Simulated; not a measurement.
# NbTeS: the cost of one run

Program: an electronic-structure code. Level of theory: DFT PBE+D3(BJ), scalar-relativistic, plane waves, PAW. These are calculated values, not measurements.

19 further runs of the same task are left out: 19 set aside as unsound or not needed.

### Step 1. Starting point

Symmetry: P3m1, No. 156, trigonal system. The conventional cell has a = 3.626 Å, b = 3.626 Å, c = 32.000 Å, α = 90.00°, β = 90.00°, γ = 120.00°. Nb (site symmetry 3m) has 3 S at 2.49 Å and 3 Te at 2.80 Å as nearest neighbours. S (site symmetry 3m) is surrounded by 3 Nb at 2.49 Å. Te (site symmetry 3m) is surrounded by 3 Nb at 2.80 Å.

As a file:

```cif
data_structure
_symmetry_space_group_name_H-M 'P 1'
_symmetry_Int_Tables_number 1
_cell_length_a 3.6260
_cell_length_b 3.6260
_cell_length_c 32.0000
_cell_angle_alpha 90.000
_cell_angle_beta 90.000
_cell_angle_gamma 120.000
_cell_volume 364.36
loop_
_atom_site_label
_atom_site_type_symbol
_atom_site_fract_x
_atom_site_fract_y
_atom_site_fract_z
_atom_site_occupancy
Nb1 Nb 0.00000 0.00000 0.50526 1
S1 S 0.33333 0.66667 0.54729 1
Te1 Te 0.66667 0.33333 0.44701 1
```

This is the geometry of the first run shown, built on a cell relaxed beforehand with the same method.

### Step 2. Plan of the line

Atoms count from 1 in the order of the input.

The lattice constant and the thickness of a sheet are varied, nothing relaxed.

The axes are (1) lattice constant a of the sheet (both vectors scaled alike): 7 values from 3.347 to 3.626 Å; (2) thickness: height of S2 above Te3, all heights scaled alike: 7 values from 3.209 to 3.561 Å.

Nothing else is relaxed. Points are written as (first, second).

### Step 3. Grid point (3.626 Å, 3.209 Å)

Along c the cell is not periodic, so the sheet has no images above or below.

input.yaml reads:

```yaml
crystal:
  lattice:
    - [3.626, 0.0, 0.0]
    - [-1.813, 3.1402081141, 0.0]
    - [0.0, 0.0, 32.0]
  atoms:
    - { symbol: Nb, position: [0.0, 0.0, 0.5052556916] }
    - { symbol: S, position: [0.3333333333, 0.6666666667, 0.5472900687] }
    - { symbol: Te, position: [0.6666666667, 0.3333333333, 0.4470088187] }
  periodic: [true, true, false]
basis:
  ecutwfc: 420
kpoints:
  mp_grid: { grid: [15, 15, 1] }
hamiltonian:
  xc: pbe
  dispersion: d3bj
scf:
  occupations: { method: gaussian, width: 0.1 }
output:
  forces: true
  stress: true
  eigenvalues: true
```

On the command line:

```console
$ dft run input.yaml --threads 1 --pin off --max-ram 3072MiB --backend cpu --events-out ev --progress --plain --runs-dir out
```

Q: Estimate wall time and peak memory on 1 thread of Arm Neoverse V2, shared host.

About 21 s, with a peak of 0.56 GiB.
